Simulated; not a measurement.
# LiAu2: one candidate structure, part 2 of 3

Aim: relax LiAu2 from this start, Ti2Pd type (I4/mmm, No. 139), and see where it ends.

DFT PBE, scalar-relativistic, plane waves, PAW.

### 3 A loose first relaxation

File input.yaml:

```yaml
crystal:
  lattice:
    - [-1.6029439688, 1.6029439688, 5.2155335478]
    - [1.6029439688, -1.6029439688, 5.2155335478]
    - [1.6029439688, 1.6029439688, -5.2155335478]
  atoms:
    - { symbol: Li, position: [0.0, 0.0, 0.0] }
    - { symbol: Au, position: [0.34, 0.34, 0.0] }
    - { symbol: Au, position: [0.66, 0.66, 0.0] }
basis:
  ecutwfc: 420
kpoints:
  mp_grid: { grid: [8, 8, 8] }
hamiltonian:
  xc: pbe
scf:
  occupations: { method: gaussian, width: 0.1 }
  lower_state_search: "off"
output:
  forces: true
  stress: true
  eigenvalues: true
relax:
  adjacent_minimum: "off"
  f_tol: 0.04
  max_steps: 70
  cell: { stress_tol: 0.4 }
```

Run with:

```console
dft run input.yaml --threads 1 --pin off --max-ram 2560MiB --backend cpu --events-out ev --progress --plain --runs-dir out
```

Standard output:

```text
Warning: RAYON_NUM_THREADS=1 ignored (pool sized by the plan → 1); use --threads N
basis.fft_grid_basis auto: the FFT boxes are laid along the combinations [[1, 0, 1], [0, 1, 1], [0, 0, 1]] of the cell's own vectors, 3.206, 3.206 and 5.687 Å long. The dense box has 24×24×40 points. Along the cell's own vectors, as sized, it would have 40×40×40, 2.78 times as many. Of the 16 symmetry operations that the crystal satisfies within crystal.symmetry.tolerance (time reversal apart; of a slab, those that keep its plane) the dense box along the cell's own vectors carries 16, and the one as laid loses 12 of those. basis.fft_grid_basis: typed keeps the cell's own vectors: state it where this run's energies or levels are differenced outside the engine with another run's, or held beside a run that keeps those vectors.
Engine: dft, x86_64-unknown-linux-gnu
Pseudopotentials: kind: paw
Pseudopotential: Li, paw, valence charge 3, recommended cutoff 420 eV (normal), Li.paw
Pseudopotential: Au, paw, valence charge 19, recommended cutoff 420 eV (normal), Au.paw
Functional definition: PBE
  parameter kappa = 0.804
  parameter beta = 0.06672455060314922
  exchange = pbe_x(kappa = kappa, mu = beta*pi^2/3)
  correlation = pbe_c(beta = beta)
Crystal: 3 atoms, lattice volume = 53.604 Å³
Basis set: ecut = 420 eV, 1053 PW (Γ), FFT grids on a1+a3, a2+a3, a3, exchange–correlation on 48×48×80 points (8 copies of the dense FFT grid, shifted against one another)
Bands: 25, of which v1, the nominal top of the filled ones, is band 21 counted from 1 (20 counted from 0)
Symmetry: 16 space group operations
Space group: I4/mmm (ITA 139), of the structure as read, at distance tolerance 3.8e-5 Å
k-points: 59 of 512
Non-local potential: Li, projectors of the file, l = 0: 3, l = 1: 2, l = 2: 1
Non-local potential: Au, projectors of the file, l = 0: 3, l = 1: 2, l = 2: 2, l = 3: 1
PAW form: soft (Blöchl's): semilocal exchange-correlation on the pseudo side does not see the compensation charge
PAW one-centre angular grid: Li, 110 points (default); XC on 64 Gauss nodes
PAW one-centre angular grid: Au, 590 points (default); XC on 64 Gauss nodes
Initial density: superposition of atomic densities (neutral atoms: chi_scale 0, normalization atom), corrected by the library's trained network
Initial wavefunctions: pseudopotential atomic-orbital guess
Functional: x = pbe(κ = 0.804, μ = 0.2195149727645171), c = pbe(β = 0.06672455060314922)
SCF iter   1: F=—  HF=-26504.272780 eV  |F-HF|=—  |Δ(HF+E_count)|=         —  Δρ=1.40e-3  dr2=7.72e-4  ethr=1.77e-3  ⟨swp⟩=5.4  Hψ=5449  notcnv=0
preconditioner: auto → Kerker (q_TF=auto, 2.609 Å⁻¹)  [metal: Δε(μ)=0.044 eV  Ē_g=8.765 eV  σ=0.100 eV  W_gap=0.24  n_scr=12 (ndim 8)  ℏωp=24.3 eV  f_vac=0.000  D(μ)=1.24/eV (n_scr^D=2)]
SCF iter   2: F=—  HF=-26504.274156 eV  |F-HF|=—  |Δ(HF+E_count)|=   1.38e-3  Δρ=8.43e-4  dr2=3.18e-4  ethr=1.88e-6  ⟨swp⟩=2.7  Hψ=3330  notcnv=0
SCF iter   3: F=—  HF=-26504.274252 eV  |F-HF|=—  |Δ(HF+E_count)|=   9.62e-5  Δρ=2.20e-4  dr2=5.72e-5  ethr=7.75e-7  ⟨swp⟩=2.6  Hψ=2173  notcnv=0
SCF iter   4: F=—  HF=-26504.274248 eV  |F-HF|=—  |Δ(HF+E_count)|=   3.94e-6  Δρ=9.39e-5  dr2=7.19e-6  ethr=1.40e-7  ⟨swp⟩=2.4  Hψ=2143  notcnv=0
SCF iter   5: F=—  HF=-26504.274248 eV  |F-HF|=—  |Δ(HF+E_count)|=   2.91e-7  Δρ=2.15e-5  dr2=3.50e-7  ethr=1.75e-8  ⟨swp⟩=2.3  Hψ=2129  notcnv=0
SCF iter   6: F=-26504.274248 eV  HF=-26504.274248 eV  |F-HF|=6.15e-9  |Δ(HF+E_count)|=   2.02e-9  Δρ=5.26e-6  dr2=2.00e-8  ethr=2.44e-10  ⟨swp⟩=5.8  Hψ=5616  notcnv=0
SCF 1 converged in 6 iterations: F = -26504.274248 eV  dr2 = 2.00e-8
relax step   1: F+E_penalty+E_count = -26504.27424816 eV  Δ(F+E_penalty+E_count) = +0.000e0 eV  max|allowed force component| = 1.777e-1 eV/Å  Δτ_max = 0.0000 Å  P = -5.487 GPa  Ω = 53.604 Å³  (6 SCF iters, dr2 threshold 1.00e-7 eV, accepted)
Crystal: 3 atoms, lattice volume = 47.493 Å³
Basis set: ecut = 420 eV, 925 PW (Γ), FFT grids on a1+a3, a2+a3, a3, exchange–correlation on 48×48×80 points (8 copies of the dense FFT grid, shifted against one another)
Initial density: handed on by an earlier stage of this run
Initial wavefunctions: those handed on with the density
iter 1 solved again at ethr=5.18e-4 eV; its pass at ethr=3.10e-3 eV (dr2=2.13e-1 eV) is discarded
SCF iter   1: F=—  HF=-26504.460685 eV  |F-HF|=—  |Δ(HF+E_count)|=         —  Δρ=1.45e-2  dr2=2.16e-1  ethr=5.18e-4  ⟨swp⟩=1.0  Hψ=7373  notcnv=0
preconditioner: auto → Kerker (q_TF=auto, 2.662 Å⁻¹)  [metal: Δε(μ)=0.063 eV  Ē_g=9.398 eV  σ=0.100 eV  W_gap=0.34  n_scr=12 (ndim 8)  ℏωp=25.8 eV  f_vac=0.000  D(μ)=0.75/eV (n_scr^D=2)]
SCF iter   2: F=—  HF=-26504.420882 eV  |F-HF|=—  |Δ(HF+E_count)|=   3.98e-2  Δρ=7.76e-3  dr2=7.51e-2  ethr=5.18e-4  ⟨swp⟩=1.9  Hψ=1662  notcnv=0
SCF iter   3: F=—  HF=-26504.403256 eV  |F-HF|=—  |Δ(HF+E_count)|=   1.76e-2  Δρ=2.44e-3  dr2=8.44e-3  ethr=1.83e-4  ⟨swp⟩=2.3  Hψ=2034  notcnv=0
SCF iter   4: F=—  HF=-26504.401077 eV  |F-HF|=—  |Δ(HF+E_count)|=   2.18e-3  Δρ=7.86e-4  dr2=5.72e-4  ethr=2.06e-5  ⟨swp⟩=2.2  Hψ=2013  notcnv=0
SCF iter   5: F=—  HF=-26504.400989 eV  |F-HF|=—  |Δ(HF+E_count)|=   8.84e-5  Δρ=2.20e-4  dr2=1.93e-5  ethr=1.40e-6  ⟨swp⟩=2.2  Hψ=2149  notcnv=0
SCF iter   6: F=—  HF=-26504.400986 eV  |F-HF|=—  |Δ(HF+E_count)|=   2.20e-6  Δρ=5.37e-5  dr2=1.62e-6  ethr=4.71e-8  ⟨swp⟩=2.3  Hψ=2153  notcnv=0
SCF iter   7: F=-26504.400986 eV  HF=-26504.400986 eV  |F-HF|=3.19e-9  |Δ(HF+E_count)|=   2.98e-8  Δρ=1.02e-5  dr2=3.86e-8  ethr=7.32e-10  ⟨swp⟩=5.4  Hψ=5948  notcnv=0
SCF 2 converged in 7 iterations: F = -26504.400986 eV  dr2 = 3.86e-8
relax step   2: F+E_penalty+E_count = -26504.40098641 eV  Δ(F+E_penalty+E_count) = -1.267e-1 eV  max|allowed force component| = 2.514e-1 eV/Å  Δτ_max = 0.0580 Å  P = +1.693 GPa  Ω = 47.493 Å³  energy of the carried Pulay correction = +1.462e-3 eV  (7 SCF iters, dr2 threshold 3.00e-7 eV, accepted)
Crystal: 3 atoms, lattice volume = 47.863 Å³
iter 1 solved again at ethr=1.22e-5 eV; its pass at ethr=3.10e-3 eV (dr2=4.99e-3 eV) is discarded
SCF iter   1: F=—  HF=-26504.423716 eV  |F-HF|=—  |Δ(HF+E_count)|=         —  Δρ=3.90e-3  dr2=4.93e-3  ethr=1.22e-5  ⟨swp⟩=1.4  Hψ=8283  notcnv=0
preconditioner: auto → Kerker (q_TF=auto, 2.659 Å⁻¹)  [metal: Δε(μ)=0.072 eV  Ē_g=9.496 eV  σ=0.100 eV  W_gap=0.39  n_scr=12 (ndim 8)  ℏωp=25.7 eV  f_vac=0.000  D(μ)=1.17/eV (n_scr^D=2)]
SCF iter   2: F=—  HF=-26504.422893 eV  |F-HF|=—  |Δ(HF+E_count)|=   8.23e-4  Δρ=2.05e-3  dr2=1.68e-3  ethr=1.20e-5  ⟨swp⟩=1.0  Hψ=1475  notcnv=0
SCF iter   3: F=—  HF=-26504.422523 eV  |F-HF|=—  |Δ(HF+E_count)|=   3.70e-4  Δρ=1.49e-4  dr2=1.98e-5  ethr=4.09e-6  ⟨swp⟩=2.0  Hψ=2039  notcnv=0
SCF iter   4: F=—  HF=-26504.422523 eV  |F-HF|=—  |Δ(HF+E_count)|=   1.77e-7  Δρ=6.79e-5  dr2=3.45e-6  ethr=4.82e-8  ⟨swp⟩=2.3  Hψ=2366  notcnv=0
SCF iter   5: F=—  HF=-26504.422523 eV  |F-HF|=—  |Δ(HF+E_count)|=   5.31e-7  Δρ=2.43e-5  dr2=5.49e-7  ethr=8.42e-9  ⟨swp⟩=2.4  Hψ=2268  notcnv=0
SCF iter   6: F=-26504.422523 eV  HF=-26504.422523 eV  |F-HF|=1.62e-8  |Δ(HF+E_count)|=   9.97e-8  Δρ=9.23e-6  dr2=4.97e-8  ethr=7.32e-10  ⟨swp⟩=4.8  Hψ=5509  notcnv=0
SCF 3 converged in 6 iterations: F = -26504.422523 eV  dr2 = 4.97e-8
relax step   3: F+E_penalty+E_count = -26504.42252256 eV  Δ(F+E_penalty+E_count) = -2.154e-2 eV  max|allowed force component| = 2.361e-2 eV/Å  Δτ_max = 0.0289 Å  P = +0.657 GPa  Ω = 47.863 Å³  energy of the carried Pulay correction = +1.368e-3 eV  (6 SCF iters, dr2 threshold 3.00e-7 eV, accepted)
Crystal: 3 atoms, lattice volume = 48.586 Å³
Basis set: ecut = 420 eV, 963 PW (Γ), FFT grids on a1+a3, a2+a3, a3, exchange–correlation on 48×48×80 points (8 copies of the dense FFT grid, shifted against one another)
iter 1 solved again at ethr=2.56e-5 eV; its pass at ethr=3.10e-3 eV (dr2=1.05e-2 eV) is discarded
SCF iter   1: F=—  HF=-26504.450797 eV  |F-HF|=—  |Δ(HF+E_count)|=         —  Δρ=4.55e-3  dr2=9.59e-3  ethr=2.56e-5  ⟨swp⟩=2.1  Hψ=8066  notcnv=0
preconditioner: auto → Kerker (q_TF=auto, 2.652 Å⁻¹)  [metal: Δε(μ)=0.037 eV  Ē_g=9.423 eV  σ=0.100 eV  W_gap=0.20  n_scr=10 (ndim 8)  ℏωp=25.5 eV  f_vac=0.000  D(μ)=0.81/eV (n_scr^D=2)]
SCF iter   2: F=—  HF=-26504.449434 eV  |F-HF|=—  |Δ(HF+E_count)|=   1.36e-3  Δρ=2.60e-3  dr2=3.58e-3  ethr=2.34e-5  ⟨swp⟩=1.0  Hψ=1475  notcnv=0
SCF iter   3: F=—  HF=-26504.448716 eV  |F-HF|=—  |Δ(HF+E_count)|=   7.18e-4  Δρ=3.69e-4  dr2=1.34e-4  ethr=8.72e-6  ⟨swp⟩=2.1  Hψ=2060  notcnv=0
SCF iter   4: F=—  HF=-26504.448691 eV  |F-HF|=—  |Δ(HF+E_count)|=   2.45e-5  Δρ=1.76e-4  dr2=2.64e-5  ethr=3.27e-7  ⟨swp⟩=2.1  Hψ=2063  notcnv=0
SCF iter   5: F=—  HF=-26504.448685 eV  |F-HF|=—  |Δ(HF+E_count)|=   6.55e-6  Δρ=5.18e-5  dr2=2.13e-6  ethr=6.45e-8  ⟨swp⟩=2.4  Hψ=2239  notcnv=0
SCF iter   6: F=-26504.448685 eV  HF=-26504.448685 eV  |F-HF|=2.10e-8  |Δ(HF+E_count)|=   2.64e-7  Δρ=1.47e-5  dr2=8.79e-8  ethr=7.32e-10  ⟨swp⟩=5.9  Hψ=6467  notcnv=0
SCF 4 converged in 6 iterations: F = -26504.448685 eV  dr2 = 8.79e-8
relax step   4: F+E_penalty+E_count = -26504.44868453 eV  Δ(F+E_penalty+E_count) = -2.616e-2 eV  max|allowed force component| = 2.718e-1 eV/Å  Δτ_max = 0.0120 Å  P = +0.056 GPa  Ω = 48.586 Å³  energy of the carried Pulay correction = +1.188e-3 eV  (6 SCF iters, dr2 threshold 3.00e-7 eV, accepted)
Crystal: 3 atoms, lattice volume = 49.974 Å³
Basis set: ecut = 420 eV, 979 PW (Γ), FFT grids on a1+a3, a2+a3, a3, exchange–correlation on 48×48×80 points (8 copies of the dense FFT grid, shifted against one another)
iter 1 solved again at ethr=4.43e-5 eV; its pass at ethr=3.10e-3 eV (dr2=1.82e-2 eV) is discarded
SCF iter   1: F=—  HF=-26504.463217 eV  |F-HF|=—  |Δ(HF+E_count)|=         —  Δρ=5.02e-3  dr2=1.84e-2  ethr=4.43e-5  ⟨swp⟩=1.8  Hψ=8544  notcnv=0
preconditioner: auto → none  [insulator: Δε(μ)=0.159 eV  Ē_g=9.318 eV  σ=0.100 eV  W_gap=0.52  n_scr=10 (ndim 8)  ℏωp=25.2 eV  f_vac=0.000  D(μ)=0.67/eV (n_scr^D=2)  ε∞_Penn≈8.3]
SCF iter   2: F=—  HF=-26504.458933 eV  |F-HF|=—  |Δ(HF+E_count)|=   4.28e-3  Δρ=2.28e-3  dr2=2.32e-3  ethr=4.43e-5  ⟨swp⟩=2.0  Hψ=2114  notcnv=0
SCF iter   3: F=—  HF=-26504.458484 eV  |F-HF|=—  |Δ(HF+E_count)|=   4.50e-4  Δρ=1.02e-3  dr2=5.91e-4  ethr=5.66e-6  ⟨swp⟩=2.0  Hψ=2408  notcnv=0
SCF iter   4: F=—  HF=-26504.458355 eV  |F-HF|=—  |Δ(HF+E_count)|=   1.29e-4  Δρ=2.51e-4  dr2=1.56e-5  ethr=1.44e-6  ⟨swp⟩=2.0  Hψ=2270  notcnv=0
SCF iter   5: F=—  HF=-26504.458371 eV  |F-HF|=—  |Δ(HF+E_count)|=   1.63e-5  Δρ=5.85e-5  dr2=6.51e-7  ethr=3.81e-8  ⟨swp⟩=2.0  Hψ=2263  notcnv=0
SCF iter   6: F=-26504.458372 eV  HF=-26504.458372 eV  |F-HF|=4.91e-10  |Δ(HF+E_count)|=   4.77e-7  Δρ=4.79e-6  dr2=4.45e-9  ethr=7.32e-10  ⟨swp⟩=6.0  Hψ=6544  notcnv=0
SCF 5 converged in 6 iterations: F = -26504.458372 eV  dr2 = 4.45e-9
relax step   5: F+E_penalty+E_count = -26504.45837170 eV  Δ(F+E_penalty+E_count) = -9.687e-3 eV  max|allowed force component| = 3.109e-1 eV/Å  Δτ_max = 0.0249 Å  P = -0.745 GPa  Ω = 49.974 Å³  energy of the carried Pulay correction = +8.476e-4 eV  (6 SCF iters, dr2 threshold 3.00e-7 eV, accepted)
Crystal: 3 atoms, lattice volume = 49.318 Å³
iter 1 solved again at ethr=8.20e-6 eV; its pass at ethr=3.10e-3 eV (dr2=3.36e-3 eV) is discarded
SCF iter   1: F=—  HF=-26504.469587 eV  |F-HF|=—  |Δ(HF+E_count)|=         —  Δρ=3.03e-3  dr2=3.22e-3  ethr=8.20e-6  ⟨swp⟩=1.8  Hψ=7525  notcnv=0
preconditioner: auto → Kerker (q_TF=auto, 2.646 Å⁻¹)  [metal: Δε(μ)=0.045 eV  Ē_g=9.319 eV  σ=0.100 eV  W_gap=0.24  n_scr=10 (ndim 8)  ℏωp=25.4 eV  f_vac=0.000  D(μ)=0.77/eV (n_scr^D=2)]
SCF iter   2: F=—  HF=-26504.468967 eV  |F-HF|=—  |Δ(HF+E_count)|=   6.20e-4  Δρ=1.53e-3  dr2=1.00e-3  ethr=7.86e-6  ⟨swp⟩=1.0  Hψ=1475  notcnv=0
SCF iter   3: F=—  HF=-26504.468732 eV  |F-HF|=—  |Δ(HF+E_count)|=   2.35e-4  Δρ=1.89e-4  dr2=4.32e-5  ethr=2.44e-6  ⟨swp⟩=2.2  Hψ=2127  notcnv=0
SCF iter   4: F=—  HF=-26504.468730 eV  |F-HF|=—  |Δ(HF+E_count)|=   2.86e-6  Δρ=8.86e-5  dr2=6.87e-6  ethr=1.05e-7  ⟨swp⟩=2.3  Hψ=2430  notcnv=0
SCF iter   5: F=—  HF=-26504.468728 eV  |F-HF|=—  |Δ(HF+E_count)|=   1.76e-6  Δρ=3.16e-5  dr2=9.22e-7  ethr=1.68e-8  ⟨swp⟩=2.2  Hψ=2168  notcnv=0
SCF iter   6: F=-26504.468728 eV  HF=-26504.468728 eV  |F-HF|=2.10e-9  |Δ(HF+E_count)|=   1.97e-7  Δρ=8.92e-6  dr2=3.16e-8  ethr=7.32e-10  ⟨swp⟩=5.8  Hψ=6512  notcnv=0
SCF 6 converged in 6 iterations: F = -26504.468728 eV  dr2 = 3.16e-8
relax step   6: F+E_penalty+E_count = -26504.46872758 eV  Δ(F+E_penalty+E_count) = -1.036e-2 eV  max|allowed force component| = 2.391e-2 eV/Å  Δτ_max = 0.0265 Å  P = +0.176 GPa  Ω = 49.318 Å³  energy of the carried Pulay correction = +1.007e-3 eV  (6 SCF iters, dr2 threshold 3.00e-7 eV, accepted)
Basis set: ecut = 420 eV, 979 PW (Γ), FFT grids on a1+a3, a2+a3, a3, exchange–correlation on 48×48×72 points (8 copies of the dense FFT grid, shifted against one another)
Initial wavefunctions: pseudopotential atomic-orbital guess (no wavefunctions were taken with the density)
iter 1 solved again at ethr=1.56e-8 eV; its pass at ethr=3.10e-3 eV (dr2=6.41e-6 eV) is discarded
SCF iter   1: F=—  HF=-26504.467884 eV  |F-HF|=—  |Δ(HF+E_count)|=         —  Δρ=3.05e-4  dr2=4.06e-6  ethr=1.56e-8  ⟨swp⟩=3.4  Hψ=9481  notcnv=0
preconditioner: auto → Kerker (q_TF=auto, 2.646 Å⁻¹)  [metal: Δε(μ)=0.049 eV  Ē_g=9.335 eV  σ=0.100 eV  W_gap=0.25  n_scr=10 (ndim 8)  ℏωp=25.4 eV  f_vac=0.000  D(μ)=0.76/eV (n_scr^D=2)]
SCF iter   2: F=—  HF=-26504.467981 eV  |F-HF|=—  |Δ(HF+E_count)|=   9.70e-5  Δρ=1.57e-4  dr2=1.05e-6  ethr=9.90e-9  ⟨swp⟩=1.7  Hψ=1934  notcnv=0
SCF iter   3: F=—  HF=-26504.468014 eV  |F-HF|=—  |Δ(HF+E_count)|=   3.27e-5  Δρ=7.21e-6  dr2=7.96e-9  ethr=2.56e-9  ⟨swp⟩=2.2  Hψ=2311  notcnv=0
SCF iter   4: F=-26504.468014 eV  HF=-26504.468014 eV  |F-HF|=4.95e-10  |Δ(HF+E_count)|=   2.14e-8  Δρ=2.26e-6  dr2=1.34e-9  ethr=4.68e-12  ⟨swp⟩=4.9  Hψ=5393  notcnv=0
SCF 7 converged in 4 iterations: F = -26504.468014 eV  dr2 = 1.34e-9
relax step   7: F+E_penalty+E_count = -26504.46801412 eV  Δ(F+E_penalty+E_count) = +7.135e-4 eV  max|allowed force component| = 2.379e-2 eV/Å  Δτ_max = 0.0000 Å  P = +0.167 GPa  Ω = 49.318 Å³  stress off target by 3.40e-1 GPa  SCF on the basis re-selected at this cell (its energy is not comparable with the rows above)  (4 SCF iters)
basis re-selected at this cell: Δ(F+E_penalty+E_count) = +7.135e-4 eV, ΔP = -0.009 GPa vs the last step (what re-selecting the basis moved, of the pressure what is left beyond the Pulay correction that the steps carried, after the strain that the cell walked since its last selection, with what the two solves' SCF thresholds leave and, on support functions, any second-order correction that the steps lacked; it is no measure of the basis error at this ecutwfc). The dense FFT grid was sized anew with the basis: this SCF ran on 24×24×36 points, the steps before it on 24×24×40, so part of this shift can come from that change (see relax.cell in the input reference). This SCF's stress stands 3.40e-1 GPa from its target on what of the cell is left free (relax.cell.stress_tol is 4.00e-1 GPa) and its largest allowed force component is 2.38e-2 eV/Å (relax.f_tol is 4.00e-2 eV/Å): within both
SCF converged after 4 iterations
Free energy (F): -26504.468014 eV
Harris-Foulkes:  -26504.468014 eV  (|F-HF|=4.95e-10)
Internal energy: -26504.464193 eV  (E = F + TS)
E sigma→0 (E₀):  -26504.466104 eV
Entropy (-TS):   -0.003821 eV (-1.274 meV/atom)
Fermi energy:    14.440010 eV
--- Per-component energies (eV) ---
  E_band       = -685.206150
  E_kinetic    = 1232.591917
  E_local      = -4512.789883  (includes V_loc(G=0)·N_el)
  E_nonlocal   = 114.067367
  E_hartree    = 1891.055163
  E_xc         = -467.090483
  E_vxc        = -564.611446  (∫ρ·V_xc dr)
  E_paw        = -19434.490873  (= ΣΔE_a)
  E_vpaw       = -736.577003  (= ΣTr[D̂ρ^β])
  E_aug_tail   = 0.002871  (compensation charges beyond the density's cutoff)
  E_ewald      = -5327.810272
  E_smearing   = -0.003821  (= −TS)
  E_closure    = 0.000000  (closes the sum)
  Σ components = -26504.468014   (vs F -26504.468014, Δ=0.00e0)
--- Forces (eV/Å), atoms counted from 1 ---
  atom   1  Li    -0.00000000     0.00000000     0.00000000
  atom   2  Au     0.00000000     0.00000000    -0.02379292
  atom   3  Au     0.00000000     0.00000000     0.02379292
  max |Σ_I F_I| component: 6.94e-18 eV/Å
--- Stress (GPa, compression-positive) ---
        0.080051       0.000000       0.000000
        0.000000       0.080051       0.000000
       -0.000000       0.000000       0.339787
  P = ⅓ Tr σ = 0.1666 GPa (1.666 kbar)
--- Band table (eV; the first three rows and the last of 59) ---
  k-point 0: bands = ["-90.6871", "-90.6766", "-42.2242", "-42.1329", "-42.1329", "-42.0831", "-42.0802", "-42.0802", "-30.9662", "6.4407", "9.1935", "9.2122", "10.3087", "10.5477", "10.7007", "10.7007", "10.7398", "11.1523", "11.1523", "12.0873", "16.2658", "16.9743", "23.6684", "23.6684", "23.8923"]
  k-point 1: bands = ["-90.6864", "-90.6770", "-42.2220", "-42.1371", "-42.1344", "-42.0901", "-42.0818", "-42.0787", "-30.9653", "6.8960", "9.3676", "9.4933", "10.0827", "10.3959", "10.4610", "10.6045", "10.6999", "11.2459", "11.3659", "12.0810", "16.7135", "17.2918", "21.4403", "22.2058", "22.7727"]
  k-point 2: bands = ["-90.6848", "-90.6781", "-42.2150", "-42.1474", "-42.1323", "-42.1157", "-42.0855", "-42.0741", "-30.9632", "8.0726", "9.4410", "9.6548", "10.0790", "10.2339", "10.3871", "10.5552", "10.8924", "11.0040", "11.6842", "12.1926", "17.8665", "18.1217", "19.7646", "20.4585", "20.4991"]
  k-point 58: bands = ["-90.6842", "-90.6795", "-42.1592", "-42.1486", "-42.1393", "-42.1393", "-42.0737", "-42.0737", "-30.9660", "7.4698", "8.7979", "8.9919", "9.8688", "10.0328", "10.0328", "10.8362", "10.8496", "11.9664", "12.1708", "12.1708", "12.5600", "20.4272", "20.4272", "23.0355", "26.1905"]
--- Relaxed structure (6 steps of the walk, 6 accepted, 1 SCFs on fresh bases) ---
  F+E_penalty+E_count = -26504.46801412 eV   max|allowed force component| = 2.379e-2 eV/Å   (the final SCF, on the basis selected at the relaxed cell)
  cell:  # Å, volume = 49.3178 Å³
    - [-1.6491283598713764, 1.6491283598713764, 4.533512157715841]
    - [1.6491283598713764, -1.6491283598713764, 4.533512157715841]
    - [1.6491283598713764, 1.6491283598713764, -4.533512157715841]
  atoms:
    - { symbol: Li, position: [-6.652141952796151e-19, -6.652141952796152e-19, -8.823482482473758e-35] }
    - { symbol: Au, position: [0.3445359544037775, 0.3445359544037775, 2.821440314673928e-35] }
    - { symbol: Au, position: [0.6554640455962226, 0.6554640455962226, 6.01781778426728e-35] }
```

Wall time 14 s (1 thread of Intel Xeon 6975P-C (Granite Rapids), shared host); peak memory 0.41 GiB.

Step by step:

| step | E - E(step 1) (eV/cell) | largest force component (eV/Å) | pressure (GPa) | volume (Å³) |
| --- | --- | --- | --- | --- |
| 1 | 0.0000 | 0.1777 | -5.49 | 53.60 |
| 2 | -0.1267 | 0.2514 | 1.69 | 47.49 |
| 3 | -0.1483 | 0.0236 | 0.66 | 47.86 |
| 4 | -0.1744 | 0.2718 | 0.06 | 48.59 |
| 5 | -0.1841 | 0.3109 | -0.75 | 49.97 |
| 6 | -0.1945 | 0.0239 | 0.18 | 49.32 |
| 7 | -0.1938 | 0.0238 | 0.17 | 49.32 |

Step 1 is the start. Step 7 repeats the geometry before it on a plane-wave basis chosen anew for that cell, so its energy need not be comparable with the rows above.

Lengths and angles in the start's conventional setting:

|  | before | after | change |
| --- | --- | --- | --- |
| a (Å) | 3.206 | 3.298 | +2.9 % |
| b (Å) | 3.206 | 3.298 | +2.9 % |
| c (Å) | 10.431 | 9.067 | -13.1 % |
| volume (Å³/atom) | 17.87 | 16.44 | -8.0 % |
| shortest distance (Å) | 2.815 | 2.725 | -3.2 % |
| space group (0.01 Å) | I4/mmm | I4/mmm | same |

Forces and stress were held to the start's 16 operations: a distortion of lower symmetry was not tested.

(Continued in part 3 of 3.)
